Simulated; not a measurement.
# HfC3: structure types compared, part 4 of 4

2 trial structures of HfC3 are relaxed, then compared.

DFT PBE, scalar-relativistic, plane waves, PAW.

## (8) Relaxing cell and atoms (candidate B)

Input file input.yaml:

```yaml
crystal:
  lattice:
    - [4.3553021985, 0.0, 0.0]
    - [0.0, 4.3553021985, 0.0]
    - [0.0, 0.0, 4.3553021985]
  atoms:
    - { symbol: Hf, position: [0.0, 0.0, 0.0] }
    - { symbol: C, position: [0.5, 0.0, 0.0] }
    - { symbol: C, position: [0.0, 0.5, 0.0] }
    - { symbol: C, position: [0.0, 0.0, 0.5] }
basis:
  ecutwfc: 420
kpoints:
  mp_grid: { grid: [10, 10, 10] }
hamiltonian:
  xc: pbe
scf:
  occupations: { method: gaussian, width: 0.1 }
output:
  forces: true
  stress: true
  eigenvalues: true
relax:
  adjacent_minimum: "off"
  f_tol: 0.01
  max_steps: 80
  cell: { stress_tol: 0.05 }
```

The run is started by

```
$ dft run input.yaml --threads 1 --pin off --max-ram 2560MiB --backend cpu --events-out ev --progress --plain --runs-dir out
```

Log:

```text
Warning: RAYON_NUM_THREADS=1 ignored (pool sized by the plan → 1); use --threads N
Engine: dft, x86_64-unknown-linux-gnu
Pseudopotentials: kind: paw
Pseudopotential: Hf, paw, valence charge 26, recommended cutoff 420 eV (normal), Hf.paw
Pseudopotential: C, paw, valence charge 4, recommended cutoff 420 eV (normal), C.paw
Functional definition: PBE
  parameter kappa = 0.804
  parameter beta = 0.06672455060314922
  exchange = pbe_x(kappa = kappa, mu = beta*pi^2/3)
  correlation = pbe_c(beta = beta)
Crystal: 4 atoms, lattice volume = 82.614 Å³
Basis set: ecut = 420 eV, 1575 PW (Γ), exchange–correlation on 60×60×60 points (8 copies of the dense FFT grid, shifted against one another)
Bands: 23, of which v1, the nominal top of the filled ones, is band 19 counted from 1 (18 counted from 0)
Symmetry: 48 space group operations
Space group: Pm-3m (ITA 221), of the structure as read, at distance tolerance 4.4e-5 Å
k-points: 56 of 1000
Non-local potential: Hf, projectors of the file, l = 0: 3, l = 1: 2, l = 2: 2, l = 3: 3
Non-local potential: C, projectors of the file, l = 0: 2, l = 1: 2, l = 2: 1
PAW form: soft (Blöchl's): semilocal exchange-correlation on the pseudo side does not see the compensation charge
PAW one-centre angular grid: Hf, 590 points (default); XC on 64 Gauss nodes
PAW one-centre angular grid: C, 110 points (default); XC on 64 Gauss nodes
Initial density: superposition of atomic densities (neutral atoms: chi_scale 0, normalization atom), corrected by the library's trained network
Initial wavefunctions: pseudopotential atomic-orbital guess
Functional: x = pbe(κ = 0.804, μ = 0.2195149727645171), c = pbe(β = 0.06672455060314922)
SCF iter   1: F=—  HF=-16462.789374 eV  |F-HF|=—  |Δ(HF+E_count)|=         —  Δρ=4.27e-3  dr2=1.69e-2  ethr=1.77e-3  ⟨swp⟩=4.2  Hψ=4807  notcnv=0
preconditioner: auto → LDOS  [metal: Δε(μ)=0.028 eV  Ē_g=8.048 eV  σ=0.100 eV  W_gap=0.16  n_scr=18 (ndim 8)  ℏωp=22.4 eV  f_vac=0.193  D(μ)=2.09/eV (n_scr^D=18)  β→1.0]
SCF iter   2: F=—  HF=-16462.793296 eV  |F-HF|=—  |Δ(HF+E_count)|=   3.92e-3  Δρ=1.53e-3  dr2=1.19e-3  ethr=4.45e-5  ⟨swp⟩=2.0  Hψ=2804  notcnv=0  defer=2
SCF iter   3: F=—  HF=-16462.794095 eV  |F-HF|=—  |Δ(HF+E_count)|=   7.98e-4  Δρ=8.88e-4  dr2=5.39e-4  ethr=3.12e-6  ⟨swp⟩=2.0  Hψ=2343  notcnv=0  defer=2
SCF iter   4: F=—  HF=-16462.793466 eV  |F-HF|=—  |Δ(HF+E_count)|=   6.28e-4  Δρ=2.30e-4  dr2=4.37e-5  ethr=1.42e-6  ⟨swp⟩=2.3  Hψ=2389  notcnv=0  defer=2
SCF iter   5: F=—  HF=-16462.793403 eV  |F-HF|=—  |Δ(HF+E_count)|=   6.30e-5  Δρ=5.19e-5  dr2=2.12e-6  ethr=1.15e-7  ⟨swp⟩=2.0  Hψ=2371  notcnv=0  defer=2
SCF iter   6: F=—  HF=-16462.793571 eV  |F-HF|=—  |Δ(HF+E_count)|=   1.67e-4  Δρ=7.02e-6  dr2=2.76e-8  ethr=2.63e-10  ⟨swp⟩=3.8  Hψ=6132  notcnv=0
SCF iter   7: F=-16462.793571 eV  HF=-16462.793571 eV  |F-HF|=3.27e-11  |Δ(HF+E_count)|=   4.58e-9  Δρ=4.44e-7  dr2=1.27e-10  ethr=7.26e-11  ⟨swp⟩=3.0  Hψ=4971  notcnv=0
SCF 1 converged in 7 iterations: F = -16462.793571 eV  dr2 = 1.27e-10
relax step   1: F+E_penalty+E_count = -16462.79357055 eV  Δ(F+E_penalty+E_count) = +0.000e0 eV  max|allowed force component| = 1.540e-29 eV/Å  Δτ_max = 0.0000 Å  P = -0.951 GPa  Ω = 82.614 Å³  (7 SCF iters, dr2 threshold 1.00e-7 eV, accepted)
Crystal: 4 atoms, lattice volume = 81.533 Å³
Initial density: handed on by an earlier stage of this run
Initial wavefunctions: those handed on with the density
iter 1 solved again at ethr=4.77e-6 eV; its pass at ethr=3.10e-3 eV (dr2=1.81e-3 eV) is discarded
SCF iter   1: F=—  HF=-16462.798530 eV  |F-HF|=—  |Δ(HF+E_count)|=         —  Δρ=8.92e-4  dr2=1.59e-3  ethr=4.77e-6  ⟨swp⟩=2.0  Hψ=7212  notcnv=0
preconditioner: auto → LDOS  [metal: Δε(μ)=0.028 eV  Ē_g=8.012 eV  σ=0.100 eV  W_gap=0.15  n_scr=18 (ndim 8)  ℏωp=22.5 eV  f_vac=0.201  D(μ)=2.06/eV (n_scr^D=18)  β→1.0]
SCF iter   2: F=—  HF=-16462.797957 eV  |F-HF|=—  |Δ(HF+E_count)|=   5.74e-4  Δρ=4.10e-4  dr2=5.21e-5  ethr=4.19e-6  ⟨swp⟩=2.0  Hψ=1827  notcnv=0
SCF iter   3: F=—  HF=-16462.798166 eV  |F-HF|=—  |Δ(HF+E_count)|=   2.09e-4  Δρ=1.41e-4  dr2=1.15e-5  ethr=1.37e-7  ⟨swp⟩=2.0  Hψ=2345  notcnv=0
SCF iter   4: F=—  HF=-16462.798148 eV  |F-HF|=—  |Δ(HF+E_count)|=   1.80e-5  Δρ=4.17e-5  dr2=1.93e-6  ethr=3.04e-8  ⟨swp⟩=2.5  Hψ=2461  notcnv=0
SCF iter   5: F=-16462.798147 eV  HF=-16462.798147 eV  |F-HF|=2.35e-7  |Δ(HF+E_count)|=   6.99e-7  Δρ=1.24e-5  dr2=1.82e-7  ethr=1.05e-9  ⟨swp⟩=5.3  Hψ=5662  notcnv=0
SCF 2 converged in 5 iterations: F = -16462.798147 eV  dr2 = 1.82e-7
relax step   2: F+E_penalty+E_count = -16462.79814662 eV  Δ(F+E_penalty+E_count) = -4.576e-3 eV  max|allowed force component| = 5.555e-30 eV/Å  Δτ_max = 0.0000 Å  P = -0.004 GPa  Ω = 81.533 Å³  energy of the carried Pulay correction = +1.324e-3 eV  (5 SCF iters, dr2 threshold 4.00e-7 eV, accepted)
Initial wavefunctions: pseudopotential atomic-orbital guess (no wavefunctions were taken with the density)
iter 1 solved again at ethr=3.56e-7 eV; its pass at ethr=3.10e-3 eV (dr2=1.35e-4 eV) is discarded
SCF iter   1: F=—  HF=-16462.796813 eV  |F-HF|=—  |Δ(HF+E_count)|=         —  Δρ=3.99e-5  dr2=3.92e-7  ethr=3.56e-7  ⟨swp⟩=3.0  Hψ=8384  notcnv=0
preconditioner: auto → LDOS  [metal: Δε(μ)=0.007 eV  Ē_g=7.999 eV  σ=0.100 eV  W_gap=0.04  n_scr=18 (ndim 8)  ℏωp=22.5 eV  f_vac=0.204  D(μ)=2.05/eV (n_scr^D=18)  β→1.0]
SCF iter   2: F=—  HF=-16462.796982 eV  |F-HF|=—  |Δ(HF+E_count)|=   1.69e-4  Δρ=2.48e-5  dr2=4.49e-7  ethr=1.03e-9  ⟨swp⟩=3.3  Hψ=3052  notcnv=0
SCF iter   3: F=—  HF=-16462.796982 eV  |F-HF|=—  |Δ(HF+E_count)|=   5.71e-7  Δρ=5.35e-6  dr2=1.66e-8  ethr=1.03e-9  ⟨swp⟩=2.1  Hψ=2372  notcnv=0
SCF iter   4: F=—  HF=-16462.796982 eV  |F-HF|=—  |Δ(HF+E_count)|=   1.50e-8  Δρ=9.11e-7  dr2=5.76e-10  ethr=4.36e-11  ⟨swp⟩=2.0  Hψ=2348  notcnv=0
SCF iter   5: F=-16462.796982 eV  HF=-16462.796982 eV  |F-HF|=1.09e-11  |Δ(HF+E_count)|=  1.93e-10  Δρ=1.45e-7  dr2=1.44e-11  ethr=1.00e-12  ⟨swp⟩=3.5  Hψ=5518  notcnv=0
SCF 3 converged in 5 iterations: F = -16462.796982 eV  dr2 = 1.44e-11
relax step   3: F+E_penalty+E_count = -16462.79698167 eV  Δ(F+E_penalty+E_count) = +1.165e-3 eV  max|allowed force component| = 4.782e-30 eV/Å  Δτ_max = 0.0000 Å  P = -0.023 GPa  Ω = 81.533 Å³  stress off target by 2.32e-2 GPa  SCF on the basis re-selected at this cell (its energy is not comparable with the rows above)  (5 SCF iters)
basis re-selected at this cell: Δ(F+E_penalty+E_count) = +1.165e-3 eV, ΔP = -0.020 GPa vs the last step (what re-selecting the basis moved, of the pressure what is left beyond the Pulay correction that the steps carried, after the strain that the cell walked since its last selection, with what the two solves' SCF thresholds leave and, on support functions, any second-order correction that the steps lacked; it is no measure of the basis error at this ecutwfc). This SCF's stress stands 2.32e-2 GPa from its target on what of the cell is left free (relax.cell.stress_tol is 5.00e-2 GPa) and its largest allowed force component is 4.78e-30 eV/Å (relax.f_tol is 1.00e-2 eV/Å): within both
SCF converged after 5 iterations
Free energy (F): -16462.796982 eV
Harris-Foulkes:  -16462.796982 eV  (|F-HF|=1.09e-11)
Internal energy: -16462.786716 eV  (E = F + TS)
E sigma→0 (E₀):  -16462.791849 eV
Entropy (-TS):   -0.010266 eV (-2.566 meV/atom)
Fermi energy:    4.348388 eV
--- Per-component energies (eV) ---
  E_band       = -324.114503
  E_kinetic    = 661.578404
  E_local      = -8612.606487  (includes V_loc(G=0)·N_el)
  E_nonlocal   = -1157.339447
  E_hartree    = 3907.929927
  E_xc         = -434.965818
  E_vxc        = -431.976385  (∫ρ·V_xc dr)
  E_paw        = -7224.353241  (= ΣΔE_a)
  E_vpaw       = 1400.369537  (= ΣTr[D̂ρ^β])
  E_aug_tail   = 0.000009  (compensation charges beyond the density's cutoff)
  E_ewald      = -3603.030063
  E_smearing   = -0.010266  (= −TS)
  E_closure    = 0.000000  (closes the sum)
  Σ components = -16462.796982   (vs F -16462.796982, Δ=0.00e0)
--- Forces (eV/Å), atoms counted from 1 ---
  atom   1  Hf     0.00000000     0.00000000     0.00000000
  atom   2  C      0.00000000     0.00000000     0.00000000
  atom   3  C      0.00000000    -0.00000000     0.00000000
  atom   4  C      0.00000000    -0.00000000     0.00000000
  max |Σ_I F_I| component: 8.22e-30 eV/Å
--- Stress (GPa, compression-positive) ---
       -0.023245       0.000000       0.000000
        0.000000      -0.023245      -0.000000
        0.000000      -0.000000      -0.023245
  P = ⅓ Tr σ = -0.0232 GPa (-0.232 kbar)
--- Band table (eV; the first three rows and the last of 56) ---
  k-point 0: bands = ["-55.2654", "-24.1387", "-24.1387", "-24.1387", "-5.8565", "-5.3045", "-5.3045", "-5.3045", "-5.2762", "-5.2762", "-5.2762", "-5.2683", "-4.0899", "-4.0899", "3.6551", "3.6551", "3.6551", "5.6475", "5.6475", "5.6475", "6.4845", "6.4845", "6.4845"]
  k-point 1: bands = ["-55.2654", "-24.1412", "-24.1384", "-24.1384", "-5.8065", "-5.3057", "-5.3043", "-5.3043", "-5.2763", "-5.2757", "-5.2757", "-5.2683", "-4.0853", "-4.0462", "3.5181", "3.6613", "3.6613", "5.4706", "5.4706", "5.6030", "6.1573", "6.3929", "6.3929"]
  k-point 2: bands = ["-55.2654", "-24.1479", "-24.1378", "-24.1378", "-5.6777", "-5.3081", "-5.3036", "-5.3036", "-5.2765", "-5.2744", "-5.2744", "-5.2684", "-4.0732", "-3.9141", "3.1166", "3.6795", "3.6795", "5.0646", "5.0646", "5.4751", "5.4909", "6.3139", "6.3139"]
  k-point 55: bands = ["-55.2654", "-24.1598", "-24.1598", "-24.1598", "-5.3811", "-5.3811", "-5.3811", "-5.2697", "-5.2662", "-5.2662", "-5.2662", "-3.1293", "-3.1293", "-3.1293", "0.8942", "1.9616", "1.9616", "1.9616", "2.0605", "2.0605", "6.9391", "6.9391", "6.9391"]
--- Relaxed structure (2 steps of the walk, 2 accepted, 1 SCFs on fresh bases) ---
  F+E_penalty+E_count = -16462.79698167 eV   max|allowed force component| = 4.782e-30 eV/Å   (the final SCF, on the basis selected at the relaxed cell)
  cell:  # Å, volume = 81.5330 Å³
    - [4.336217827380062, 1.300880414909998e-36, -6.419766481290786e-35]
    - [1.2969621004072569e-34, 4.336217827380062, -3.209883240645393e-35]
    - [-6.419766481290786e-35, -3.209883240645393e-35, 4.336217827380062]
  atoms:
    - { symbol: Hf, position: [-2.6989960678897016e-39, -3.5986614238529354e-39, -3.5986614238529354e-39] }
    - { symbol: C, position: [0.49999999999999994, -4.498326779816187e-39, 1.7993307119276442e-39] }
    - { symbol: C, position: [1.5294311051372949e-38, 0.49999999999999994, 1.799330711926976e-39] }
    - { symbol: C, position: [4.498326779816438e-39, -4.4983267798157696e-39, 0.49999999999999994] }
```

Wall time 26 s (1 thread of AMD EPYC 7R43 (Zen 3), shared host); peak memory 0.46 GiB.

Relaxation path:

```
step  E - E(step 1) (eV/cell)  largest force component (eV/Å)  pressure (GPa)  volume (Å³)
   1                   0.0000                          0.0000           -0.95        82.61
   2                  -0.0046                          0.0000            0.00        81.53
   3                  -0.0034                          0.0000           -0.02        81.53
```

Step 1 is the start. Step 3 repeats the geometry before it on a plane-wave basis chosen anew for that cell, so its energy need not be comparable with the rows above.

|  | before | after | change |
| --- | --- | --- | --- |
| a (Å) | 4.355 | 4.336 | -0.4 % |
| b (Å) | 4.355 | 4.336 | -0.4 % |
| c (Å) | 4.355 | 4.336 | -0.4 % |
| volume (Å³/atom) | 20.65 | 20.38 | -1.3 % |
| shortest distance (Å) | 2.178 | 2.168 | -0.4 % |
| space group (0.01 Å) | Pm-3m | Pm-3m | same |

Forces and stress were held to the start's 48 operations: a distortion of lower symmetry was not tested.

## (9) Stability test: the unmoved cell on a coarse mesh (candidate B)

Input file input.yaml:

```yaml
crystal:
  lattice:
    - [-4.3362178274, 0.0, 0.0]
    - [0.0, 0.0, -4.3362178274]
    - [0.0, -8.6724356548, 0.0]
  atoms:
    - { symbol: Hf, position: [1.0, 0.0, 0.5] }
    - { symbol: Hf, position: [0.0, 0.0, 0.0] }
    - { symbol: C, position: [0.5, 1.0, 0.5] }
    - { symbol: C, position: [0.5, 1.0, 1.0] }
    - { symbol: C, position: [1.0, 1.0, 0.75] }
    - { symbol: C, position: [1.0, 1.0, 0.25] }
    - { symbol: C, position: [1.0, 0.5, 0.5] }
    - { symbol: C, position: [1.0, 0.5, 1.0] }
basis:
  ecutwfc: 420
kpoints:
  mp_grid: { grid: [6, 6, 4] }
hamiltonian:
  xc: pbe
scf:
  occupations: { method: gaussian, width: 0.1 }
output:
  forces: true
  stress: true
  eigenvalues: true
```

The run is started by

```
$ dft run input.yaml --threads 1 --pin off --max-ram 2560MiB --backend cpu --events-out ev --progress --plain --runs-dir out
```

Log:

```text
Warning: RAYON_NUM_THREADS=1 ignored (pool sized by the plan → 1); use --threads N
[... 9 set-up lines as earlier in the session ...]
Crystal: 8 atoms, lattice volume = 163.066 Å³
Basis set: ecut = 420 eV, 3197 PW (Γ), exchange–correlation on 60×60×120 points (8 copies of the dense FFT grid, shifted against one another)
Bands: 46, of which v1, the nominal top of the filled ones, is band 38 counted from 1 (37 counted from 0)
Symmetry: 32 space group operations
Space group: Pm-3m (ITA 221), of the structure as read, at distance tolerance 5.5e-5 Å
k-points: 30 of 144
[... 8 set-up lines as earlier in the session ...]
SCF iter   1: F=—  HF=-32925.486390 eV  |F-HF|=—  |Δ(HF+E_count)|=         —  Δρ=5.29e-3  dr2=5.37e-2  ethr=1.77e-3  ⟨swp⟩=5.2  Hψ=4530  notcnv=0
preconditioner: auto → LDOS  [metal: Δε(μ)=0.026 eV  Ē_g=8.044 eV  σ=0.100 eV  W_gap=0.15  n_scr=38 (ndim 8)  ℏωp=22.5 eV  f_vac=0.193  D(μ)=4.97/eV (n_scr^D=38)  β→1.0]
SCF iter   2: F=—  HF=-32925.491135 eV  |F-HF|=—  |Δ(HF+E_count)|=   4.75e-3  Δρ=1.85e-3  dr2=4.94e-3  ethr=7.07e-5  ⟨swp⟩=2.0  Hψ=2812  notcnv=0  defer=4
SCF iter   3: F=—  HF=-32925.492519 eV  |F-HF|=—  |Δ(HF+E_count)|=   1.38e-3  Δρ=9.92e-4  dr2=1.86e-3  ethr=6.50e-6  ⟨swp⟩=2.0  Hψ=2464  notcnv=0  defer=4
SCF iter   4: F=—  HF=-32925.491440 eV  |F-HF|=—  |Δ(HF+E_count)|=   1.08e-3  Δρ=3.98e-4  dr2=2.34e-4  ethr=2.45e-6  ⟨swp⟩=2.0  Hψ=2458  notcnv=0  defer=4
SCF iter   5: F=—  HF=-32925.491305 eV  |F-HF|=—  |Δ(HF+E_count)|=   1.36e-4  Δρ=1.17e-4  dr2=2.34e-5  ethr=3.08e-7  ⟨swp⟩=2.0  Hψ=2455  notcnv=0  defer=4
SCF iter   6: F=—  HF=-32925.491642 eV  |F-HF|=—  |Δ(HF+E_count)|=   3.37e-4  Δρ=4.94e-5  dr2=3.43e-6  ethr=3.08e-8  ⟨swp⟩=2.5  Hψ=2210  notcnv=0  defer=4
SCF iter   7: F=-32925.491642 eV  HF=-32925.491642 eV  |F-HF|=1.79e-8  |Δ(HF+E_count)|=   4.33e-7  Δρ=5.38e-6  dr2=5.15e-8  ethr=1.32e-10  ⟨swp⟩=6.8  Hψ=6610  notcnv=0
SCF 1 converged in 7 iterations: F = -32925.491642 eV  dr2 = 5.15e-8
SCF converged after 7 iterations
Free energy (F): -32925.491642 eV
Harris-Foulkes:  -32925.491642 eV  (|F-HF|=1.79e-8)
Internal energy: -32925.464264 eV  (E = F + TS)
E sigma→0 (E₀):  -32925.477953 eV
Entropy (-TS):   -0.027378 eV (-3.422 meV/atom)
Fermi energy:    4.411422 eV
--- Per-component energies (eV) ---
  E_band       = -647.887719
  E_kinetic    = 1323.431658
  E_local      = -17225.539358  (includes V_loc(G=0)·N_el)
  E_nonlocal   = -2314.703944
  E_hartree    = 7816.115319
  E_xc         = -869.914562
  E_vxc        = -863.930358  (∫ρ·V_xc dr)
  E_paw        = -14448.793270  (= ΣΔE_a)
  E_vpaw       = 2800.604248  (= ΣTr[D̂ρ^β])
  E_aug_tail   = 0.000018  (compensation charges beyond the density's cutoff)
  E_ewald      = -7206.060125
  E_smearing   = -0.027378  (= −TS)
  E_closure    = 0.000000  (closes the sum)
  Σ components = -32925.491642   (vs F -32925.491642, Δ=0.00e0)
--- Forces (eV/Å), atoms counted from 1 ---
  atom   1  Hf    -0.00000000     0.00000000     0.00000000
  atom   2  Hf    -0.00000000     0.00000000    -0.00000000
  atom   3  C     -0.00000000     0.00000000    -0.00000000
  atom   4  C     -0.00000000     0.00000000    -0.00000000
  atom   5  C      0.00000000     0.00000000     0.00000000
  atom   6  C      0.00000000     0.00000000     0.00000000
  atom   7  C      0.00000000     0.00000000    -0.00000000
  atom   8  C      0.00000000     0.00000000    -0.00000000
  max |Σ_I F_I| component: 2.60e-29 eV/Å
--- Stress (GPa, compression-positive) ---
        0.537102       0.000000       0.000000
        0.000000      -0.442917       0.000000
        0.000000       0.000000       0.537102
  P = ⅓ Tr σ = 0.2104 GPa (2.104 kbar)
--- Band table (eV; the first three rows and the last of 30) ---
  k-point 0: bands = ["-55.2630", "-55.2629", "-24.1742", "-24.1476", "-24.1308", "-24.1308", "-24.1283", "-24.1283", "-5.8539", "-5.3870", "-5.3050", "-5.2994", "-5.2994", "-5.2961", "-5.2961", "-5.2785", "-5.2729", "-5.2724", "-5.2724", "-5.2720", "-5.2677", "-5.2677", "-5.2650", "-5.2645", "-4.0987", "-4.0741", "-4.0250", "-3.3952", "1.6918", "3.6517", "3.6603", "3.6603", "3.7587", "3.7587", "4.2793", "4.2793", "4.4105", "5.2265", "5.6462", "5.6462", "5.6580", "6.2985", "6.2985", "6.4693", "6.4984", "6.4984"]
  k-point 1: bands = ["-55.2630", "-55.2630", "-24.1704", "-24.1515", "-24.1304", "-24.1304", "-24.1286", "-24.1286", "-5.7763", "-5.4348", "-5.3063", "-5.2989", "-5.2989", "-5.2968", "-5.2965", "-5.2965", "-5.2728", "-5.2722", "-5.2718", "-5.2718", "-5.2684", "-5.2684", "-5.2649", "-5.2646", "-4.0670", "-4.0323", "-4.0315", "-3.5479", "2.0535", "3.4346", "3.6689", "3.6689", "3.7329", "3.7329", "4.4383", "4.4383", "4.5880", "5.2861", "5.3784", "5.3784", "5.5898", "5.9886", "6.3009", "6.3009", "6.3825", "6.3825"]
  k-point 2: bands = ["-55.2630", "-55.2630", "-24.1610", "-24.1610", "-24.1295", "-24.1295", "-24.1295", "-24.1295", "-5.5948", "-5.5948", "-5.3073", "-5.3073", "-5.2976", "-5.2976", "-5.2976", "-5.2976", "-5.2725", "-5.2725", "-5.2702", "-5.2702", "-5.2702", "-5.2702", "-5.2647", "-5.2647", "-4.0497", "-4.0497", "-3.8302", "-3.8302", "2.8176", "2.8176", "3.6943", "3.6943", "3.6943", "3.6943", "4.8533", "4.8533", "4.8533", "4.8533", "5.1450", "5.1450", "5.4343", "5.4343", "6.3150", "6.3151", "6.3151", "6.3151"]
  k-point 29: bands = ["-55.2629", "-55.2629", "-24.1557", "-24.1557", "-24.1532", "-24.1532", "-24.1532", "-24.1532", "-5.3764", "-5.3764", "-5.3764", "-5.3764", "-5.3586", "-5.3586", "-5.2657", "-5.2657", "-5.2655", "-5.2655", "-5.2655", "-5.2655", "-5.2618", "-5.2618", "-4.0333", "-4.0333", "-3.1774", "-3.1774", "-3.1774", "-3.1774", "1.3133", "1.3133", "1.9061", "1.9061", "2.0700", "2.0700", "2.6001", "2.6001", "2.6001", "2.6001", "3.4062", "3.4062", "6.2547", "6.2547", "6.2547", "6.2547", "6.9439", "6.9439"]
```

Wall time 18 s (1 thread of AMD EPYC 7R43 (Zen 3), shared host).

The SCF converged, but the job hit its time limit in the analysis after it, so its record is incomplete and it isn't used below.

The cell is 2 times the relaxed one, so that distortions of longer period can show.

## (10) Results

What follows sums up all 4 parts.

Formation energies count from the elements, computed with the same settings in runs not shown here.

Rows marked E are candidates relaxed earlier by the same steps.

| candidate | start | space group at the end | atoms | volume (Å³/atom) | energy above the lowest (meV/atom) | gap on the mesh (eV) | formation energy (eV/atom) |
| --- | --- | --- | --- | --- | --- | --- | --- |
| E2 | Cu3Au (L1_2) type (Pm-3m, No. 221) | Pm-3m | 4 | 9.61 | 0.0 | 0.00 | +1.787 |
| A | A15 type (Pm-3n, No. 223) | Pm-3n | 8 | 9.77 | 153.4 | 0.00 | +1.941 |
| E1 | BiF3 (D0_3) type (Fm-3m, No. 225) | Fm-3m | 4 | 10.13 | 442.9 | 0.00 | +2.230 |
| B | ReO3 type (Pm-3m, No. 221) | Pm-3m | 4 | 20.38 | 1063.2 | 0.00 | +2.851 |

**Reading.** E2 (Pm-3m) is lowest, 153 meV/atom under A. The ranking holds among these candidates alone. The lowest formation energy here, +1.79 eV/atom, is positive, so the elements lie lower than the structures tried; another structure of the compound can lie lower. Spin-orbit coupling is left out for Hf.
